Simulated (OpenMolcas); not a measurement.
# HF/def2-SVP (RICD fitting, core potential, PCM carbontetrachloride) run of InH2I (SMILES [H][In]([H])[I])

Aim: the adiabatic electron affinity of InH2I at HF/def2-SVP (RICD fitting, core potential, PCM carbontetrachloride), from 2 runs. 

The calculation is run with OpenMolcas 26.06.

4 further runs of the same task are left out: 4 set aside as unsound or not needed.

### Step 1. The system as given

InH2I: 4 atoms, total charge 0, spin state singlet. As SMILES, `[H][In]([H])[I]`. Geometry: a GFN2-xTB relaxation, a rough one for these elements and not checked as a minimum. The run starts from this shape.

Bond lengths: In1–I4 2.672 Å, In1–H2 1.709 Å, In1–H3 1.710 Å. Angles: H2–In1–I4 119.9°, H3–In1–I4 119.8°, H2–In1–H3 120.2°.

### Step 2. A geometry optimisation at HF/def2-SVP (RICD fitting, core potential, PCM carbontetrachloride)

The input, run.input:

```
* H2IIn Hartree-Fock
>>> EXPORT MOLCAS_PRINT=2

&GATEWAY
  Coord
  4
  angstrom
  In       0.125040       0.207330      -0.001420
  H        1.833750       0.177730       0.010550
  H       -0.710450       1.699270      -0.020740
  I       -1.248340      -2.084330       0.011610
  Basis=def2-SVP
  Group=NoSym
  RICD
  RF-Input
  PCM-Model
  Solvent=carbontetrachloride
  End of RF-Input
>>> EXPORT MOLCAS_MAXITER=40
>>> Do While

&SEWARD

&SCF
  PrOrbitals=0

&SLAPAF
>>> EndDo
```

Launch:

```sh
export MOLCAS_MEM=1860
pymolcas run.input > run.log
```

The log of the run:

```text
--- Start Module: gateway ---
[...]
--- Stop Module: gateway /rc=_RC_ALL_IS_WELL_ ---
[...]
      Basis functions           62
[...]
       Convergence after  10 Iterations
[...]
::    Total SCF energy                               -487.0588727086
[...]
 *              Molecular gradients               *
 **************************************************
  Irreducible representation: a
 ------------------------------------------------------------------------------------------
                              X                       Y                       Z
 ------------------------------------------------------------------------------------------
  IN1              -5.63755772128971E-03   -9.94198159672166E-03    3.59747957641848E-05
  H2               -5.32563202483427E-03    4.94921607925847E-03   -6.28487608790237E-05
  H3                6.70088563323845E-03   -2.14797408820555E-03    7.38695316991680E-05
  I4                4.14345416978712E-03    6.95934816376820E-03   -3.55287070280402E-05
 ------------------------------------------------------------------------------------------
[...]
--- Start Module: slapaf ---
[...]
 Geometry is converged in   7 iterations to a Minimum Structure
*****************************************************************************************************************
*****************************************************************************************************************
++ Geometry section
********************************************************************************
  Geometrical information of the final structure
********************************************************************************
  NOTE: on convergence the final predicted structure will be printed here.
  This is not identical to the structure printed in the head of the output.
 *********************************************************
[...]
--- Stop Module: slapaf /rc=_RC_INVOKED_OTHER_MODULE_ ---
--- Start Module: last_energy ---
[...]
       Convergence after   4 Iterations
[...]
::    Total SCF energy                               -487.0610871609
[...]
      Total spin, S                                     0.0000000000
[...]
      Total electronic charge=   48.000000
      Total            charge=   -0.000000
[...]
      Dipole Moment (debye):
      Origin of the operator (angstrom)=   -0.5547   -0.9265    0.0056
                   X=  1.8109E+00               Y=  3.0235E+00               Z= -1.6063E-02           Total=  3.5243E+00
      Quadrupole Moment (debye*angstrom):
[...]
--- Stop Module: last_energy /rc=_RC_ALL_IS_WELL_ ---
[...]
```

It took 35 s on 1 thread of Arm Neoverse V1, shared host; peak memory 0.1 GiB.

Step by step:

```tsv
step	energy from the first frame kept (eV)	largest force (eV/Å)
0	0.0000	0.5877
1	-0.0286	0.5430
2	-0.0519	0.3659
3	-0.0482	0.2698
4	-0.0593	0.1256
5	-0.0601	0.0239
6	-0.0603	0.0102
```

After the run. Bond lengths: In1–I4 2.738 Å, In1–H2 1.720 Å, In1–H3 1.719 Å. Angles: H2–In1–I4 113.7°, H3–In1–I4 113.7°, H2–In1–H3 132.7°.

### Step 3. The doublet anion

Edit run.input of step 2 so:

```diff
@@ -24,2 +24,5 @@
 &SCF
+  UHF
+  Charge=-1
+  Spin=2
   PrOrbitals=0
```

Launch:

```sh
export MOLCAS_MEM=1860
pymolcas run.input > run.log
```

The log of the run:

```text
--- Start Module: gateway ---
[...]
--- Stop Module: gateway /rc=_RC_ALL_IS_WELL_ ---
[...]
      Basis functions           62
[...]
       Convergence after  16 Iterations
[...]
::    Total SCF energy                               -487.0939971343
[...]
 *              Molecular gradients               *
 **************************************************
  Irreducible representation: a
 ------------------------------------------------------------------------------------------
                              X                       Y                       Z
 ------------------------------------------------------------------------------------------
  IN1              -1.31124086676913E-02   -2.23598949688313E-02    2.02150618668087E-04
  H2               -8.65744506346111E-03    5.57115945340403E-03   -1.32474648908861E-04
  H3                8.83676344551132E-03   -4.79601444976652E-03    7.21491887866049E-05
  I4                1.36811974683066E-02    2.28627731516227E-02   -1.44133988611642E-04
 ------------------------------------------------------------------------------------------
[...]
--- Start Module: slapaf ---
[...]
 Geometry is converged in  16 iterations to a Minimum Structure
*****************************************************************************************************************
*****************************************************************************************************************
++ Geometry section
********************************************************************************
  Geometrical information of the final structure
********************************************************************************
  NOTE: on convergence the final predicted structure will be printed here.
  This is not identical to the structure printed in the head of the output.
 *********************************************************
[...]
--- Stop Module: slapaf /rc=_RC_INVOKED_OTHER_MODULE_ ---
--- Start Module: last_energy ---
[...]
       Convergence after   4 Iterations
[...]
::    Total SCF energy                               -487.1282422060
[...]
      Total spin, S                                     0.5020549392
[...]
      Total electronic charge=   49.000000
      Total            charge=   -1.000000
[...]
      Dipole Moment (debye):
      Origin of the operator (angstrom)=   -0.5527   -0.9275   -0.2005
                   X= -9.3600E-02               Y= -1.7802E-01               Z= -1.0458E+00           Total=  1.0650E+00
      Center of Charge (angstrom)
[...]
--- Stop Module: last_energy /rc=_RC_ALL_IS_WELL_ ---
[...]
```

It took 88 s on 1 thread of Arm Neoverse V1, shared host; peak memory 0.1 GiB.

Steps, from the record of the run:

```tsv
step	energy from the first frame kept (eV)	largest force (eV/Å)
0	0.0000	1.3701
1	-0.0685	1.1952
2	-0.1475	1.0142
3	-0.3671	1.4067
4	-0.5150	1.4178
5	-0.7194	1.0837
6	-0.9002	0.5213
7	-0.9213	0.1895
8	-0.9261	0.0856
9	-0.9305	0.0536
10	-0.9316	0.0406
11	-0.9316	0.0334
12	-0.9317	0.0367
13	-0.9318	0.0302
14	-0.9317	0.0276
15	-0.9318	0.0263
```

After the run. Bond lengths: In1–I4 2.985 Å, In1–H2 1.788 Å, In1–H3 1.788 Å. Angles: H2–In1–I4 102.9°, H3–In1–I4 102.9°, H2–In1–H3 112.7°.

### Step 4. Results

At HF/def2-SVP (RICD fitting, core potential, PCM carbontetrachloride):

```
                                                              quantity          value
                                singlet InH2I: total energy at the end  -487.06109 Eh
                                          singlet InH2I: dipole moment         3.52 D
                                            singlet InH2I: HOMO energy       -9.66 eV
                                            singlet InH2I: LUMO energy        0.63 eV
                                          singlet InH2I: HOMO–LUMO gap       10.29 eV
                                doublet anion: total energy at the end  -487.12824 Eh
                     doublet anion: HOMO energy (highest over α and β)       -4.82 eV
                      doublet anion: LUMO energy (lowest over α and β)        3.14 eV
                                                   doublet anion: ⟨S²⟩          0.754
adiabatic electron affinity (to the doublet anion, no zero-point term)       1.827 eV
```

What this shows: The adiabatic electron affinity (to the doublet anion, no zero-point term) is 1.83 eV (176 kJ/mol). The optimisation (singlet InH2I) took 6 steps and changed the energy by -0.060 eV. The optimisation (doublet anion) took 15 steps and changed the energy by -0.932 eV. Mulliken charges (doublet anion) run from -0.69 on I4 to +0.26 on In1.
